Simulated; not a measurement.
# Re3B2: a trial structure relaxed, part 4 of 4

Aim: relax Re3B2 from this start, A-type sesquioxide type (P-3m1, No. 164), and see where it ends.

DFT PBE, scalar-relativistic, plane waves, PAW. Earlier steps stand in the parts before.

## Step 5: Changing settings: occupations.method methfessel_paxton, occupations.width 0.01, dr2_threshold 1.0e-08, scf.algorithm density_mixing

Input file input.yaml:

```yaml
crystal:
  lattice:
    - [3.5429783526, 0.0, 0.0]
    - [-1.7714891763, 3.0683092584, 0.0]
    - [0.0, 0.0, 5.6047703603]
  atoms:
    - { symbol: Re, position: [0.0, 0.0, 0.0] }
    - { symbol: Re, position: [0.3333333333, 0.6666666667, 0.6492193331] }
    - { symbol: Re, position: [0.6666666667, 0.3333333333, 0.3507806669] }
    - { symbol: B, position: [0.3333333333, 0.6666666667, 0.2271934435] }
    - { symbol: B, position: [0.6666666667, 0.3333333333, 0.7728065565] }
basis:
  ecutwfc: 420
kpoints:
  mp_grid: { grid: [12, 12, 8] }
hamiltonian:
  xc: pbe
scf:
  occupations: { method: methfessel_paxton, width: 0.01 }
  convergence: { dr2_threshold: 1.0e-08 }
  algorithm: density_mixing
output:
  forces: true
  eigenvalues: true
  stress: true
```

Started as:

```
$ dft run input.yaml --threads 1 --pin off --max-ram 2560MiB --backend cpu --events-out ev --progress --plain --runs-dir out
```

The log of the run, cut to the lines that bear on the results:

```text
Warning: output.stress: scf.convergence.dr2_threshold = 1e-8 eV is looser than the 5e-10 eV advised for a printed stress (1e-10 eV for each atom of the cell: 5). What an SCF threshold leaves in a stress goes as its square root, and in the free energy as the threshold itself, and one [...]
Warning: RAYON_NUM_THREADS=1 ignored (pool sized by the plan → 1); use --threads N
[...]
Pseudopotentials: kind: paw
Pseudopotential: Re, paw, valence charge 15, recommended cutoff 420 eV (normal), Re.paw
Pseudopotential: B, paw, valence charge 3, recommended cutoff 420 eV (normal), B.paw
[...]
Entropy (-TS):   -0.000002 eV (-0.000 meV/atom)
Fermi energy:    20.019540 eV
[...]
--- Forces (eV/Å), atoms counted from 1 ---
  atom   1  Re     0.00000000     0.00000000     0.00000000
  atom   2  Re     0.00000000    -0.00000000    -0.01698582
  atom   3  Re     0.00000000     0.00000000     0.01698582
  atom   4  B      0.00000000    -0.00000000    -0.00681558
  atom   5  B      0.00000000     0.00000000     0.00681558
[...]
--- Stress (GPa, compression-positive) ---
       -0.152352      -0.000000       0.000000
       -0.000000      -0.152352       0.000000
        0.000000      -0.000000       0.147463
  P = ⅓ Tr σ = -0.0524 GPa (-0.524 kbar)
--- Band table (eV; the first three rows and the last of 131) ---
[...]
```

Wall time 5.4 s (1 thread of Intel Xeon 6975P-C (Granite Rapids), shared host); peak memory 0.5 GiB.

```tsv
run	ending	energy change	pressure (GPa)	gap (eV)	force (eV/Å)	cycles	time
step 4	converged	0	0.0	0.00	0.00	-	37 s
variant	converged	-0.1 meV/atom (σ→0)	-0.1	0.00	0.02	7	5.4 s
```

Changing the smearing, convergence setting and solver hardly moves the energy: -0.1 meV/atom.

## Step 6: Results

The summary covers parts 1 to 4. Changes of volume or cell count from the first structure of part 1.

Formation energies count from the elements, computed with the same settings in runs not shown here.

```
                          quantity                                                                       value
                              cell  a = 3.543 Å, b = 3.543 Å, c = 5.605 Å, α = 90.00°, β = 90.00°, γ = 120.00°
                       space group                                                             P-3m1 (No. 164)
                            volume                                                               12.19 Å³/atom
                   gap on the mesh                                                                none (metal)
formation energy from the elements                                                              +0.318 eV/atom
```

The space group stayed P-3m1, and from the first guess the volume went from 10.96 to 12.19 Å³/atom. The formation energy of +0.32 eV/atom is positive, so the elements lie lower than this structure; another structure of the compound can lie lower. Spin-orbit coupling is left out for Re.
